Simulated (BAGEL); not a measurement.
# B2NH2F3 (SMILES NB(F)B(F)F) at RI-MP2/6-31G(d) (density fitting with qzvpp-jkfit, spherical functions)

Aim: the energy change on altering one bond length of B2NH2F3 at RI-MP2/6-31G* (density fitting with qzvpp-jkfit, spherical functions), from 2 runs. 

The calculation is run with BAGEL 1.2.2.

1 further run of the same task is left out (set aside as unsound or not needed).

## 1. The system as given

B2NH2F3 has 8 atoms, charge 0, and is taken as a singlet. As SMILES, `NB(F)B(F)F`. The coordinates come from a GFN2-xTB relaxation.

Bond lengths: N1–B2 1.386 Å, B2–F3 1.343 Å, B2–B4 1.698 Å, B4–F5 1.319 Å, B4–F6 1.329 Å, N1–H7 1.004 Å, N1–H8 1.008 Å. Angles: N1–B2–F3 115.1°, N1–B2–B4 122.2°, F3–B2–B4 122.7°, B2–B4–F5 127.2°, B2–B4–F6 121.6°, F5–B4–F6 111.2°, B2–N1–H7 123.8°, B2–N1–H8 122.5°, H7–N1–H8 113.7°.

## 2. A single-point energy at RI-MP2/6-31G(d) (density fitting with qzvpp-jkfit, spherical functions)

input.json

```json
{ "bagel": [

{
  "title": "molecule",
  "basis": "6-31gs.json",
  "df_basis": "qzvpp-jkfit",
  "angstrom": true,
  "geometry": [
    { "atom": "N", "xyz": [       0.340750,      -1.267510,       0.299020 ] },
    { "atom": "B", "xyz": [       0.545740,       0.021990,      -0.165570 ] },
    { "atom": "F", "xyz": [       1.788340,       0.278040,      -0.605690 ] },
    { "atom": "B", "xyz": [      -0.688910,       1.188210,      -0.169590 ] },
    { "atom": "F", "xyz": [      -0.660800,       2.376820,      -0.741400 ] },
    { "atom": "F", "xyz": [      -1.859070,       0.964870,       0.418990 ] },
    { "atom": "H", "xyz": [      -0.535150,      -1.598740,       0.661850 ] },
    { "atom": "H", "xyz": [       1.069100,      -1.963680,       0.302390 ] }
  ]
},

{ "title": "hf" },

{ "title": "mp2", "ncore": 6 }

]}
```

The basis set 6-31G* is read from a file made from the Basis Set Exchange's data (not shown).

Command:

```console
$ BAGEL_NUM_THREADS=1 BAGEL input.json > input.out
```

The log of the run:

```text
* using 1 threads per process

  ===============================================================
  ===============================================================

  *** Geometry ***

  { "atom" : "N", "xyz" : [      0.643924,     -2.395247,      0.565066 ] },
  { "atom" : "B", "xyz" : [      1.031299,      0.041555,     -0.312882 ] },
  { "atom" : "F", "xyz" : [      3.379473,      0.525419,     -1.144588 ] },
  { "atom" : "B", "xyz" : [     -1.301851,      2.245391,     -0.320479 ] },
  { "atom" : "F", "xyz" : [     -1.248731,      4.491539,     -1.401043 ] },
  { "atom" : "F", "xyz" : [     -3.513133,      1.823340,      0.791776 ] },
  { "atom" : "H", "xyz" : [     -1.011287,     -3.021181,      1.250715 ] },
  { "atom" : "H", "xyz" : [      2.020306,     -3.710817,      0.571434 ] },

  Number of auxiliary basis functions:      494

  Since a DF basis is specified, we compute 2- and 3-index integrals:
    o Being stored without compression. Storage requirement is 0.031 GB

  Number of basis functions:       88
  Number of electrons      :       46

    * METHOD: MOLECULE                             0.27

  *** RHF ***

  === Nuclear Repulsion ===
   206.1247785762

      * DIIS with orbital gradients will be used.

  === RHF iteration (6-31gs.json) ===
      0       -403.18004660          0.02483302           0.07
      1       -403.41103173          0.01534931           0.07
      2       -403.51738267          0.00141932           0.07
      3       -403.51876945          0.00035138           0.07
      4       -403.51883691          0.00008879           0.07
      5       -403.51884179          0.00002104           0.07
      6       -403.51884219          0.00000704           0.07
      7       -403.51884224          0.00000183           0.07
      8       -403.51884224          0.00000075           0.07
      9       -403.51884224          0.00000019           0.07
     10       -403.51884224          0.00000008           0.07
     11       -403.51884224          0.00000003           0.07
     12       -403.51884224          0.00000001           0.07
     13       -403.51884224          0.00000000           0.07
    * SCF iteration converged.

    * Permanent dipole moment:
           (    0.033645,     1.094301,    -0.360416) a.u.

    * METHOD: HF                                   1.14

  *** RHF ***

  === Nuclear Repulsion ===
   206.1247785762

      * DIIS with orbital gradients will be used.

  === RHF iteration (6-31gs.json) ===
      0       -403.51884224          0.00000000           0.07
    * SCF iteration converged.

    * Permanent dipole moment:
           (    0.033645,     1.094301,    -0.360416) a.u.

  === DF-MP2 calculation ===

    * freezing 6 orbitals
    * 3-index integral transformation done
    * assembly done

      MP2 correlation energy:   -0.8131338288      0.06

      MP2 total energy:       -404.3319760669

    * METHOD: MP2                                  0.22

  ===============================================================
```

Wall time 1.8 s (1 thread of Arm Neoverse V1, shared host); peak memory 0.12 GiB.

## 3. The distorted shape at the same level

mp2.json

```json
{ "bagel" : [

{
  "title" : "molecule",
  "basis" : "6-31gs.json",
  "df_basis" : "qzvpp-jkfit",
  "angstrom" : true,
  "geometry" : [
    { "atom" : "N", "xyz" : [    0.711163,   -1.617393,    0.300226 ] },
    { "atom" : "B", "xyz" : [    0.916153,   -0.327893,   -0.164364 ] },
    { "atom" : "F", "xyz" : [    2.158753,   -0.071843,   -0.604484 ] },
    { "atom" : "B", "xyz" : [   -0.688910,    1.188210,   -0.169590 ] },
    { "atom" : "F", "xyz" : [   -0.660800,    2.376820,   -0.741400 ] },
    { "atom" : "F", "xyz" : [   -1.859070,    0.964870,    0.418990 ] },
    { "atom" : "H", "xyz" : [   -0.164737,   -1.948623,    0.663056 ] },
    { "atom" : "H", "xyz" : [    1.439513,   -2.313563,    0.303596 ] }
  ]
},
{
  "title" : "hf"
},
{
  "title" : "mp2",
  "ncore" : 6
}

]}
```

The basis set 6-31G* is read from a file made from the Basis Set Exchange's data (not shown).

Command:

```console
$ BAGEL_NUM_THREADS=1 BAGEL mp2.json > mp2.out
```

The log of the run:

```text
* using 1 threads per process

  ===============================================================
  ===============================================================

  *** Geometry ***

  { "atom" : "N", "xyz" : [      1.343903,     -3.056430,      0.567345 ] },
  { "atom" : "B", "xyz" : [      1.731278,     -0.619628,     -0.310603 ] },
  { "atom" : "F", "xyz" : [      4.079452,     -0.135764,     -1.142309 ] },
  { "atom" : "B", "xyz" : [     -1.301851,      2.245391,     -0.320479 ] },
  { "atom" : "F", "xyz" : [     -1.248731,      4.491539,     -1.401043 ] },
  { "atom" : "F", "xyz" : [     -3.513133,      1.823340,      0.791776 ] },
  { "atom" : "H", "xyz" : [     -0.311308,     -3.682364,      1.252994 ] },
  { "atom" : "H", "xyz" : [      2.720285,     -4.372000,      0.573713 ] },

  Number of auxiliary basis functions:      494

  Since a DF basis is specified, we compute 2- and 3-index integrals:
    o Being stored without compression. Storage requirement is 0.031 GB

  Number of basis functions:       88
  Number of electrons      :       46

    * METHOD: MOLECULE                             0.26

  *** RHF ***

  === Nuclear Repulsion ===
   193.3653957016

      * DIIS with orbital gradients will be used.

  === RHF iteration (6-31gs.json) ===
      0       -403.12045498          0.02507836           0.08
      1       -403.35950294          0.01537397           0.07
      2       -403.47007008          0.00145755           0.07
      3       -403.47170967          0.00037295           0.07
      4       -403.47179265          0.00009681           0.07
      5       -403.47179917          0.00002204           0.07
      6       -403.47179974          0.00000911           0.07
      7       -403.47179982          0.00000240           0.07
      8       -403.47179982          0.00000094           0.07
      9       -403.47179982          0.00000028           0.07
     10       -403.47179983          0.00000011           0.07
     11       -403.47179983          0.00000004           0.07
     12       -403.47179983          0.00000001           0.07
     13       -403.47179983          0.00000000           0.07
    * SCF iteration converged.

    * Permanent dipole moment:
           (   -0.045695,     1.165164,    -0.357776) a.u.

    * METHOD: HF                                   1.16

  *** RHF ***

  === Nuclear Repulsion ===
   193.3653957016

      * DIIS with orbital gradients will be used.

  === RHF iteration (6-31gs.json) ===
      0       -403.47179983          0.00000000           0.07
    * SCF iteration converged.

    * Permanent dipole moment:
           (   -0.045695,     1.165164,    -0.357776) a.u.

  === DF-MP2 calculation ===

    * freezing 6 orbitals
    * 3-index integral transformation done
    * assembly done

      MP2 correlation energy:   -0.8132539242      0.07

      MP2 total energy:       -404.2850537492

    * METHOD: MP2                                  0.23

  ===============================================================
```

Wall time 1.8 s (1 thread of Arm Neoverse V1, shared host); peak memory 0.12 GiB.

## 4. Results

At RI-MP2/6-31G* (density fitting with qzvpp-jkfit, spherical functions), 6 core orbitals frozen:

| quantity | value |
| --- | --- |
| first shape: total energy | -404.33198 Eh |
| first shape: correlation energy (6 core orbitals frozen) | -813.1 mEh |
| distorted shape: total energy | -404.28505 Eh |
| distorted shape: correlation energy (6 core orbitals frozen) | -813.3 mEh |
| energy change with the B2–B4 bond stretched from 1.698 to 2.208 Å | 1.277 eV |

What this shows: With the B2–B4 bond stretched from 1.698 to 2.208 Å the energy rises by 1.28 eV (123 kJ/mol). The first shape isn't relaxed at this level, so the change isn't measured from a minimum.
